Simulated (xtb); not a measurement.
**CH3Cl3OV (V(OMe)Cl3) at GFN1-xTB**

Wanted: a geometry optimisation of CH3Cl3OV (V(OMe)Cl3). 

Program for the calculation: xtb 6.7.1 later snapshot.

**1. Starting point**

CH3Cl3OV: 9 atoms, total charge 0, spin state doublet. As SMILES, `C[O][V]([Cl])([Cl])[Cl]`. All atoms were displaced at random from a relaxed shape. The run starts from this shape.

Bond lengths: V1–O2 1.529 Å, O2–C3 1.289 Å, V1–Cl7 2.212 Å, V1–Cl8 2.004 Å, V1–Cl9 2.157 Å, C3–H4 1.153 Å, C3–H5 1.135 Å, C3–H6 1.007 Å. Some angles: V1–O2–C3 168.4°, O2–V1–Cl7 109.4°, O2–V1–Cl8 145.5°, O2–V1–Cl9 102.8°, Cl7–V1–Cl8 94.3°, Cl7–V1–Cl9 98.2°, Cl8–V1–Cl9 97.9°, O2–C3–H4 102.6°, O2–C3–H5 110.7°, O2–C3–H6 120.6°.

**2. A structure relaxation at GFN1-xTB**

File xtb.inp:

```
$opt
   engine=lbfgs
$end
```

File geom.xyz:

```xyz
9
CH3Cl3OV
V     -0.43958000     0.66823000    -0.95233000
O     -0.10374000    -0.00625000     0.37830000
C      0.42583000    -0.52458000     1.43305000
H     -0.10702000    -1.54432000     1.50728000
H     -0.02620000    -0.07545000     2.37171000
H      1.42222000    -0.65486000     1.49594000
Cl     1.40357000     0.87801000    -2.15686000
Cl    -1.37178000     2.20654000    -1.83635000
Cl    -1.36184000    -0.92495000    -2.07707000
```

Launch:

```sh
$ xtb --opt normal -I xtb.inp --chrg 0 -u 1 --gfn1 -P 1 -- geom.xyz > run.log
```

What it wrote:

```text
* xtb version 6.7.1
[...]
[WARNING] Please study the warnings concerning your input carefully
-1- prog_main_parseArguments: The use of '--gfn1' is discouraged, please use '--gfn 1' next time
########################################################################
[...]
          :  # basis functions                  54          :
[...]
          :  # electrons                        39          :
[...]
          :  Hamiltonian                  GFN1-xTB          :
[...]
          :  net charge                          0          :
          :  unpaired electrons                  1          :
[...]
   *** convergence criteria satisfied after 32 iterations ***
[...]
   *** GEOMETRY OPTIMIZATION CONVERGED AFTER 13 CYCLES ***
[...]
   *** convergence criteria satisfied after 3 iterations ***
[...]
         ::                     SUMMARY                     ::
         :::::::::::::::::::::::::::::::::::::::::::::::::::::
         :: total energy             -22.659838646713 Eh    ::
         :: gradient norm              0.000553518804 Eh/a0 ::
         :: HOMO-LUMO gap              0.325834403374 eV    ::
         ::.................................................::
         :: SCC energy               -22.740255046811 Eh    ::
         :: -> electrostatic           0.097016545030 Eh    ::
         :: repulsion energy           0.084800692855 Eh    ::
         :: dispersion energy         -0.004384292757 Eh    ::
         :: halogen bond corr.         0.000000000000 Eh    ::
         :: add. restraining           0.000000000000 Eh    ::
         :: total charge              -0.000000000000 e     ::
         :::::::::::::::::::::::::::::::::::::::::::::::::::::
[...]
        20        0.9982           -0.4041047             -10.9962 (HOMO)
        21        0.0018           -0.3921305             -10.6704 (LUMO)
[...]
     #   Z sym  total        # sym  WBO       # sym  WBO       # sym  WBO
 ---------------------------------------------------------------------------
     1  23      5.069 --     8      1.284     2      1.253     9      1.163
                             7      1.160
     2   8      2.341 --     1      1.253     3      0.963
     3   6      3.903 --     2      0.963     5      0.954     4      0.946
                             6      0.945
     4   1      0.998 --     3      0.946
     5   1      0.999 --     3      0.954
     6   1      0.997 --     3      0.945
     7  17      1.326 --     1      1.160
     8  17      1.456 --     1      1.284
     9  17      1.329 --     1      1.163
 ---------------------------------------------------------------------------
[...]
          | TOTAL ENERGY              -22.659838646713 Eh   |
          | GRADIENT NORM               0.000553518804 Eh/α |
          | HOMO-LUMO GAP               0.325834403374 eV   |
           -------------------------------------------------
[...]
```

Standard error:

```text
normal termination of xtb
```

It also wrote xtbopt.xyz:

```text
9
 energy: -22.659838646713 gnorm: 0.000553518804 xtb: 6.7.1
V           -0.41140605544498        0.60709528912745       -1.11402569524269
O           -0.04836423340016        0.01505503503695        0.32930608158618
C            0.33327084761595       -0.55071212273703        1.51251048425058
H           -0.05207713937407       -1.57864619905573        1.58162015885355
H           -0.05289610838896        0.02673194352164        2.36460118762737
H            1.43073648199594       -0.58267085281810        1.57684616199697
Cl           1.50733085366396        0.72860844092030       -2.27386654140660
Cl          -1.49570448043033        2.38567563566389       -1.50165616031924
Cl          -1.36929864157369       -1.02859186276609       -2.31152803452664
```

Wall time 0.28 s (1 thread of Arm Neoverse N1, shared host).

Steps, from the record of the run:

| step | energy from the first frame kept (eV) |
| --- | --- |
| 0 | 0.0000 |
| 1 | -0.7044 |
| 2 | -0.8465 |
| 3 | -0.8615 |
| 4 | -0.8663 |
| 5 | -0.8699 |
| 6 | -0.8726 |
| 7 | -0.8753 |
| 8 | -0.8771 |
| 9 | -0.8780 |
| 10 | -0.8785 |
| 11 | -0.8789 |
| 12 | -0.8791 |
| 13 | -0.8792 |
| 14 | -0.8792 |

After the run. Bond lengths: V1–O2 1.602 Å, O2–C3 1.366 Å, V1–Cl7 2.245 Å, V1–Cl8 2.119 Å, V1–Cl9 2.242 Å, C3–H4 1.100 Å, C3–H5 1.099 Å, C3–H6 1.100 Å. Some angles: V1–O2–C3 175.6°, O2–V1–Cl7 107.0°, O2–V1–Cl8 126.2°, O2–V1–Cl9 108.0°, Cl7–V1–Cl8 107.3°, Cl7–V1–Cl9 97.4°, Cl8–V1–Cl9 107.2°, O2–C3–H4 110.1°, O2–C3–H5 110.8°, O2–C3–H6 110.0°.

**3. What came out**

At GFN1-xTB:

| quantity | value |
| --- | --- |
| total energy at the end | -22.65984 Eh |
| dipole moment | 5.33 D |
| HOMO energy (partly filled) | -11.00 eV |
| LUMO energy | -10.67 eV |
| dispersion energy | -11.51 kJ/mol |

What this shows: At the final geometry: Bond lengths: V1–O2 1.602 Å, O2–C3 1.366 Å, V1–Cl7 2.245 Å, V1–Cl8 2.119 Å, V1–Cl9 2.242 Å, C3–H4 1.100 Å, C3–H5 1.099 Å, C3–H6 1.100 Å. Some angles: V1–O2–C3 175.6°, O2–V1–Cl7 107.0°, O2–V1–Cl8 126.2°, O2–V1–Cl9 108.0°, Cl7–V1–Cl8 107.3°, Cl7–V1–Cl9 97.4°, Cl8–V1–Cl9 107.2°, O2–C3–H4 110.1°, O2–C3–H5 110.8°, O2–C3–H6 110.0°. Mulliken charges run from -0.45 on O2 to +0.51 on V1.
